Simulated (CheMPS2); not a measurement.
# GeH3O (SMILES [O][GeH3]) at DMRG/ANO-RCC-MB, part 2 of 2

CheMPS2 1.8.12. The steps go on from the part before.

## 3. The singlet cation: a single-point energy at DMRG/ANO-RCC-MB

The input, integrals.py:

```python
from pyscf import ao2mo, cc, dft, gto, mcscf, mp, scf
from pyscf.tools import fcidump

mol = gto.M(atom="""
O     -2.72857555     0.79103936     1.46888412
Ge     0.13662720    -0.10639158    -0.10752542
H     -0.30651358    -0.17234302    -2.97575173
H      1.03556992    -2.67982062     0.89100587
H      1.95718935     2.02843202     0.64515250
""", basis="ano-rcc-mb", unit="bohr", charge=1, spin=0, verbose=4)
print("basis functions = %d" % (mol.nao))
mf = scf.RHF(mol)
mf.conv_tol = 1e-10
mf.max_cycle = 200
mf.kernel()
if not mf.converged:
    mf = mf.newton().run(mf.mo_coeff, mf.mo_occ)
print(f"SCF energy = {mf.e_tot:.10f}")
# single-reference ladder for comparison
ref = mf
pt = mp.MP2(ref, frozen=10).run()
mycc = cc.CCSD(ref, frozen=10)
mycc.max_cycle = 150
mycc.kernel()
print(f"E(MP2) = {pt.e_tot:.10f}")
if mycc.converged:
    print(f"E(CCSD) = {mycc.e_tot:.10f}")
    print("E(CCSD(T)) = %.10f" % (mycc.e_tot + mycc.ccsd_t()))
    print(f"T1 = {mycc.get_t1_diagnostic():.4f}")
# a few density functionals on the same geometry and basis
ks = dft.RKS(mol, xc="hse06").set(conv_tol=1e-9, verbose=3).run()
if ks.converged:
    print(f"E(HSE06) = {ks.e_tot:.8f}")
ks = dft.RKS(mol, xc="m06l").set(conv_tol=1e-9, verbose=3).run()
if ks.converged:
    print(f"E(M06-L) = {ks.e_tot:.8f}")
ks = dft.RKS(mol, xc="lda,vwn5").set(conv_tol=1e-9, verbose=3).run()
if ks.converged:
    print(f"E(SVWN5) = {ks.e_tot:.8f}")
# rotate to MP2 natural orbitals
occ_no, mo = mcscf.addons.make_natural_orbitals(mp.MP2(mf, frozen=10).run())
mf.mo_coeff = mo
# write the integrals of the correlated orbitals
cas = mcscf.CASCI(mf, 16, 22)
h1, ecore = cas.get_h1eff()
fcidump.from_integrals("FCIDUMP", h1, cas.get_h2eff(), 16, 22, nuc=ecore, ms=0)
```

The input, dmrg.input:

```
FCIDUMP = FCIDUMP
GROUP = 0
MULTIPLICITY = 1
NELECTRONS = 22
IRREP = 0
EXCITATION = 0
SWEEP_STATES = 75, 150, 300, 300
SWEEP_ENERGY_CONV = 1e-05, 1e-05, 1e-05, 1e-07
SWEEP_MAX_SWEEPS = 3, 4, 3, 6
SWEEP_NOISE_PREFAC = 0.05, 0.05, 0.005, 0.0
SWEEP_DVDSON_RTOL = 3e-04, 3e-04, 3e-04, 3e-05
NOCC = 0
NACT = 16
NVIR = 0
MOLCAS_FIEDLER = FALSE
PRINT_CORR = TRUE
TMP_FOLDER = .
```

Started as:

```
$ python integrals.py && chemps2 --file=dmrg.input
```

Log:

```text
$ python integrals.py

[INPUT] verbose = 4
[INPUT] num. atoms = 5
[INPUT] num. electrons = 42
[INPUT] charge = 1
[INPUT] spin (= nelec alpha-beta = 2S) = 0
[INPUT] symmetry False subgroup None
[INPUT] Mole.unit = bohr
[INPUT] Symbol           X                Y                Z      unit          X                Y                Z       unit  Magmom
[INPUT]  1 O     -1.443899999334   0.418600002253   0.777300001786 AA   -2.728575550000   0.791039360000   1.468884120000 Bohr   0.0
[INPUT]  2 Ge     0.072300000632  -0.056299999570  -0.056900001859 AA    0.136627200000  -0.106391580000  -0.107525420000 Bohr   0.0
[INPUT]  3 H     -0.162200001374  -0.091199998645  -1.574700000872 AA   -0.306513580000  -0.172343020000  -2.975751730000 Bohr   0.0
[INPUT]  4 H      0.548000001978  -1.418100001458   0.471500001200 AA    1.035569920000  -2.679820620000   0.891005870000 Bohr   0.0
[INPUT]  5 H      1.035700001475   1.073399998884   0.341400000568 AA    1.957189350000   2.028432020000   0.645152500000 Bohr   0.0

nuclear repulsion = 113.909881341768
number of shells = 8
number of NR pGTOs = 191
number of NR cGTOs = 26
basis = ano-rcc-mb
ecp = {}
CPU time:         1.07
basis functions = 26

******** <class 'pyscf.scf.hf.RHF'> ********
method = RHF
initial guess = minao
damping factor = 0
level_shift factor = 0
DIIS = <class 'pyscf.scf.diis.CDIIS'>
diis_start_cycle = 1
diis_space = 8
diis_damp = 0
SCF conv_tol = 1e-10
SCF conv_tol_grad = None
SCF max_cycles = 200
direct_scf = True
direct_scf_tol = 1e-13
chkfile to save SCF result = tmpnbit94zx
max_memory 1800 MB (current use 121 MB)
Set gradient conv threshold to 1e-05
Initial guess from minao.
init E= -2138.2423550661
  HOMO = -0.342849046532415  LUMO = -0.339583264313981  gap/eV = 0.08887
cycle= 1 E= -2137.6824046497  delta_E= 0.56  |g|= 0.664  |ddm|=  2.6
  HOMO = -0.461632317136145  LUMO = -0.296708917976978  gap/eV = 4.48779
cycle= 2 E= -2137.75611890978  delta_E= -0.0737  |g|= 0.818  |ddm|= 2.03
  HOMO = -0.747219722386786  LUMO = -0.445632779920956  gap/eV = 8.20660
cycle= 3 E= -2138.00336389392  delta_E= -0.247  |g|= 0.251  |ddm|= 0.992
  HOMO = -0.759956314886711  LUMO = -0.401187153029198  gap/eV = 9.76261
cycle= 4 E= -2138.03987935336  delta_E= -0.0365  |g|= 0.0767  |ddm|= 0.512
  HOMO = -0.752987300946766  LUMO = -0.402126637130071  gap/eV = 9.54740
cycle= 5 E= -2138.04734798814  delta_E= -0.00747  |g|= 0.0239  |ddm|= 0.431
  HOMO = -0.755448301323901  LUMO = -0.400962620056777  gap/eV = 9.64605
cycle= 6 E= -2138.0476183888  delta_E= -0.00027  |g|= 0.00541  |ddm|= 0.0774
  HOMO = -0.755166142393575  LUMO = -0.400321567966346  gap/eV = 9.65581
cycle= 7 E= -2138.04765109911  delta_E= -3.27e-05  |g|= 0.000626  |ddm|= 0.0262
  HOMO = -0.755122143981778  LUMO = -0.400573414980398  gap/eV = 9.64776
cycle= 8 E= -2138.04765145828  delta_E= -3.59e-07  |g|= 0.000325  |ddm|= 0.00199
  HOMO = -0.75510766262576  LUMO = -0.400593228753615  gap/eV = 9.64683
cycle= 9 E= -2138.04765180031  delta_E= -3.42e-07  |g|= 0.000305  |ddm|= 0.00239
  HOMO = -0.755141439496389  LUMO = -0.400601401496309  gap/eV = 9.64753
cycle= 10 E= -2138.0476523779  delta_E= -5.78e-07  |g|= 9.18e-05  |ddm|= 0.00586
  HOMO = -0.755141787792621  LUMO = -0.400581751714494  gap/eV = 9.64807
cycle= 11 E= -2138.04765239387  delta_E= -1.6e-08  |g|= 1.92e-05  |ddm|= 0.000907
  HOMO = -0.755143296417415  LUMO = -0.400581369521098  gap/eV = 9.64812
cycle= 12 E= -2138.04765239433  delta_E= -4.57e-10  |g|= 2.98e-06  |ddm|= 0.000129
  HOMO = -0.755143203702614  LUMO = -0.400581408216971  gap/eV = 9.64812
cycle= 13 E= -2138.04765239435  delta_E= -1.77e-11  |g|= 2.74e-06  |ddm|= 1.18e-05
  HOMO = -0.755143207096817  LUMO = -0.400581416728389  gap/eV = 9.64812
Extra cycle  E= -2138.04765239436  delta_E= -1.32e-11  |g|= 2.73e-06  |ddm|= 7.17e-06
converged SCF energy = -2138.04765239436
SCF energy = -2138.0476523944

******** <class 'pyscf.mp.mp2.RMP2'> ********
nocc = 11, nmo = 16
frozen orbitals 10
max_memory 1800 MB (current use 128 MB)
E(RMP2) = -2138.10950297808  E_corr = -0.0618505837200527
E(SCS-RMP2) = -2138.11693291069  E_corr = -0.0692805163253349
E_corr(same-spin) = -0.00570021246776338
E_corr(oppo-spin) = -0.0561503712522893

[... 12 lines left out ...]
Init t2, MP2 energy = -2138.10950297813  E_corr(MP2) -0.0618505837674634
[... 31 lines left out ...]
CCSD converged
[... 15 lines left out ...]
converged SCF energy = -2139.81104135155
[... 10 lines left out ...]
SCF not converged.
SCF energy = -2140.06222568176
[... 9 lines left out ...]
SCF not converged.
SCF energy = -2136.28851309677
[... 74 lines left out ...]
***     Minimum energy           = -2138.09621917823
***     Maximum discarded weight = 0
[... 32 lines left out ...]
***     Minimum energy           = -2138.15871255538
***     Maximum discarded weight = 8.79512903476881e-05
[... 6 lines left out ...]
***     Minimum energy           = -2138.1676400524
***     Maximum discarded weight = 0.000408360495361532
[... 5 lines left out ...]
***     Minimum energy           = -2138.17066798934
***     Maximum discarded weight = 0.000691951298184611
[... 6 lines left out ...]
***     Minimum energy           = -2138.1706805108
***     Maximum discarded weight = 0.000694258184095076
[... 5 lines left out ...]
***     Minimum energy           = -2138.17118661554
***     Maximum discarded weight = 0.000703533361045173
[... 7 lines left out ...]
***     Maximum discarded weight during the last sweep     = 0.000703533361045173
[... 5 lines left out ...]
***     Minimum energy           = -2138.17211565053
***     Maximum discarded weight = 2.55499702538218e-05
[... 5 lines left out ...]
***     Minimum energy           = -2138.17258569181
***     Maximum discarded weight = 6.76479058926051e-05
[... 6 lines left out ...]
***     Minimum energy           = -2138.17281052433
***     Maximum discarded weight = 7.74674527743768e-05
[... 5 lines left out ...]
***     Minimum energy           = -2138.17311975577
***     Maximum discarded weight = 6.09396392470704e-05
[... 6 lines left out ...]
***     Minimum energy           = -2138.17315890478
***     Maximum discarded weight = 6.12494066045977e-05
[... 5 lines left out ...]
***     Minimum energy           = -2138.17327900598
***     Maximum discarded weight = 5.41648163731542e-05
[... 6 lines left out ...]
***     Minimum energy           = -2138.17327934386
***     Maximum discarded weight = 5.34272381312012e-05
[... 5 lines left out ...]
***     Minimum energy           = -2138.17331132061
***     Maximum discarded weight = 5.17399851301642e-05
[... 7 lines left out ...]
***     Maximum discarded weight during the last sweep     = 5.17399851301642e-05
[... 5 lines left out ...]
***     Minimum energy           = -2138.17347764781
***     Maximum discarded weight = 3.0358706915313e-06
[... 5 lines left out ...]
***     Minimum energy           = -2138.1735108231
***     Maximum discarded weight = 6.49610673141483e-06
[... 6 lines left out ...]
***     Minimum energy           = -2138.17351963422
***     Maximum discarded weight = 6.84507023418163e-06
[... 5 lines left out ...]
***     Minimum energy           = -2138.17352224571
***     Maximum discarded weight = 6.76639178934801e-06
[... 7 lines left out ...]
***     Maximum discarded weight during the last sweep     = 6.76639178934801e-06
[... 5 lines left out ...]
***     Minimum energy           = -2138.17352364999
***     Maximum discarded weight = 6.39958455910288e-06
[... 5 lines left out ...]
***     Minimum energy           = -2138.17352405028
***     Maximum discarded weight = 6.41127770476298e-06
[... 6 lines left out ...]
***     Minimum energy           = -2138.17352408712
***     Maximum discarded weight = 6.39609071831921e-06
[... 5 lines left out ...]
***     Minimum energy           = -2138.17352409932
***     Maximum discarded weight = 6.39780136114012e-06
[... 6 lines left out ...]
***     Minimum energy encountered during the last sweep   = -2138.17352409932
***     Maximum discarded weight during the last sweep     = 6.39780136114012e-06
******************************************************************
********************************************
***  2-RDM and Correlations calculation  ***
********************************************
   N(N-1)                     = 462
   Double trace of DMRG 2-RDM = 462.000000000001
   Econst + 0.5 * trace(2DM-A * Ham) = -2138.17350224518
   NOON of irrep A = [ 1.99987096887484 , 1.99986940728843 , 1.99986324518574 , 1.99983424008126 , 1.99983174108073 , 1.99876474782485 , 1.97959267048243 , 1.94097344628774 , 1.90372047070891 , 1.90119961156622 , 1.06198217464586 , 1.06057413071882 , 0.0628076352536928 , 0.0337621514447084 , 0.029220751864891 , 0.0281326066908969 ].
   Single-orbital entropies (Hamiltonian index order is used!) = [ 0.00355597241277286 , 0.00148002842478367 , 0.00183565185859504 , 0.00149234026115204 , 0.00172404178855402 , 1.10576189062586 , 0.146669500920509 , 0.0687566591434514 , 0.309698434214058 , 0.971131716079288 , 0.532577411352267 , 1.1739993161063 , 0.330306440550878 , 0.158838336203265 , 0.198311275785043 , 0.404354642133518 ].
   Idistance(0) = 3.73873726933856
   Idistance(1) = 14.8254769505308
   Idistance(2) = 71.5350605714549
***************************************************
***  Timing information 2-RDM and Correlations  ***
***************************************************
***     Elapsed wall time        = 8.031538 seconds
***************************************************
--------------------------------------------------------
Spin correlation function = 4 * ( < S_i^z S_j^z > - < S_i^z > * < S_j^z > )
Hamiltonian index order is used!

   Columns 1 to 8

    0.000361   -0.000002   -0.000001    0.000000   -0.000001   -0.000002   -0.000027   -0.000001
   -0.000002    0.000132    0.000000   -0.000001   -0.000002   -0.000008   -0.000019   -0.000000
   -0.000001    0.000000    0.000168   -0.000002   -0.000002   -0.000000   -0.000014   -0.000001
[... 12 lines of this table left out ...]
   -0.000020   -0.000032   -0.000025   -0.000008   -0.000030   -0.047178    0.000981   -0.000090

   Columns 9 to 16

   -0.000006   -0.000003   -0.000053   -0.000176   -0.000021   -0.000030   -0.000020   -0.000020
   -0.000004    0.000005   -0.000003   -0.000002   -0.000018   -0.000028   -0.000017   -0.000032
   -0.000002   -0.000003   -0.000013   -0.000031   -0.000025   -0.000047   -0.000003   -0.000025
[... 12 lines of this table left out ...]
    0.000388   -0.028287   -0.007114   -0.007391   -0.003836   -0.001555   -0.001493    0.095690

--------------------------------------------------------
Spin-flip correlation function = < S_i^+ S_j^- > + < S_i^- S_j^+ >
Hamiltonian index order is used!

   Columns 1 to 8

    0.000361   -0.000002   -0.000001    0.000000   -0.000001   -0.000002   -0.000027   -0.000001
   -0.000002    0.000132    0.000000   -0.000001   -0.000002   -0.000008   -0.000019   -0.000000
   -0.000001    0.000000    0.000168   -0.000002   -0.000002   -0.000000   -0.000014   -0.000001
[... 12 lines of this table left out ...]
   -0.000020   -0.000032   -0.000025   -0.000008   -0.000030   -0.047178    0.000981   -0.000090

   Columns 9 to 16

   -0.000006   -0.000003   -0.000053   -0.000176   -0.000021   -0.000030   -0.000020   -0.000020
   -0.000004    0.000005   -0.000003   -0.000002   -0.000018   -0.000028   -0.000017   -0.000032
   -0.000002   -0.000003   -0.000013   -0.000031   -0.000025   -0.000047   -0.000003   -0.000025
[... 12 lines of this table left out ...]
    0.000388   -0.028287   -0.007114   -0.007391   -0.003836   -0.001555   -0.001493    0.095690

--------------------------------------------------------
Density correlation function = < n_i n_j > - < n_i > * < n_j >
Hamiltonian index order is used!

   Columns 1 to 8

    0.000386    0.000003    0.000003    0.000003    0.000003   -0.000162    0.000030    0.000001
    0.000003    0.000157    0.000003    0.000004    0.000003    0.000001    0.000029    0.000002
    0.000003    0.000003    0.000196    0.000003    0.000005   -0.000029    0.000045    0.000002
[... 12 lines of this table left out ...]
   -0.000031   -0.000086   -0.000073   -0.000042   -0.000102   -0.002087   -0.006403   -0.001071

   Columns 9 to 16

    0.000020   -0.000076    0.000040   -0.000026   -0.000037   -0.000077   -0.000081   -0.000031
    0.000020    0.000023    0.000008   -0.000014   -0.000034   -0.000076   -0.000043   -0.000086
    0.000026   -0.000003    0.000037   -0.000018   -0.000053   -0.000116   -0.000029   -0.000073
[... 12 lines of this table left out ...]
   -0.006188   -0.001351   -0.025700   -0.067194    0.006476    0.001776    0.003199    0.098877

--------------------------------------------------------
Singlet diradical correlation function = < d_i,up d_j,down > + < d_i,down d_j,up > - < d_i,up > * < d_j,down > - < d_i,down > * < d_j,up >
Hamiltonian index order is used!

   Columns 1 to 8

   -0.000000    0.000002    0.000002    0.000001    0.000002   -0.000080    0.000028    0.000001
    0.000002   -0.000000    0.000001    0.000003    0.000002    0.000004    0.000024    0.000001
    0.000002    0.000001   -0.000000    0.000003    0.000003   -0.000015    0.000029    0.000002
[... 12 lines of this table left out ...]
    0.000023    0.000042    0.000041    0.000017    0.000053    0.024773    0.001705    0.000403

   Columns 9 to 16

    0.000012   -0.000036    0.000046    0.000075    0.000022    0.000049    0.000044    0.000023
    0.000011    0.000004    0.000006   -0.000003    0.000023    0.000039    0.000027    0.000042
    0.000013   -0.000000    0.000024    0.000010    0.000035    0.000072    0.000014    0.000041
[... 12 lines of this table left out ...]
    0.002085    0.013394    0.006009   -0.026041    0.004730    0.001554    0.002152   -0.004578

--------------------------------------------------------
Two-orbital mutual information = 0.5 * ( s1(i) + s1(j) - s2(i,j) ) * ( 1 - delta(i,j) )
Hamiltonian index order is used!

   Columns 1 to 8

    0           0.000007    0.000008    0.000008    0.000007    0.001047    0.000038    0.000003
    0.000007    0           0.000008    0.000011    0.000009    0.000002    0.000044    0.000007
    0.000008    0.000008    0           0.000008    0.000011    0.000007    0.000052    0.000003
[... 12 lines of this table left out ...]
    0.000011    0.000082    0.000056    0.000024    0.000116    0.021508    0.003686    0.000495

   Columns 9 to 16

    0.000014    0.000588    0.000031    0.000075    0.000026    0.000080    0.000064    0.000011
    0.000015    0.000005    0.000008    0.000026    0.000031    0.000089    0.000040    0.000082
    0.000015    0.000004    0.000017    0.000008    0.000043    0.000189    0.000017    0.000056
[... 12 lines of this table left out ...]
    0.001560    0.016364    0.027322    0.177437    0.003366    0.001029    0.001834    0

--------------------------------------------------------
```

It took 6.1 min on 1 thread of Arm Neoverse N1, shared host; peak memory 0.22 GiB.

## 4. Outcome

What follows sums up all 2 parts.

At DMRG/ANO-RCC-MB, 10 core orbitals frozen:

| quantity | value |
| --- | --- |
| run 1, DMRG/ANO-RCC-MB: total energy | -2138.61479 Eh |
| singlet cation: total energy | -2138.17352 Eh |
| singlet cation: T1 diagnostic of the CCSD step | 0.050 |
| vertical ionisation energy (to the singlet cation) | 12.008 eV |

In words: Removing an electron at fixed nuclei costs 12.01 eV (277 kcal/mol). Only the singlet of the ionised species was computed; a triplet could lie lower. In a minimal basis such a difference can be off by several eV, whatever the method. The basis (run 1, DMRG/ANO-RCC-MB) was made for a relativistic Hamiltonian, but the run is non-relativistic. The T1 diagnostic (singlet cation) of 0.050 is above the customary mark for such species, so a single reference may not serve. The basis (singlet cation) was made for a relativistic Hamiltonian, but the run is non-relativistic.
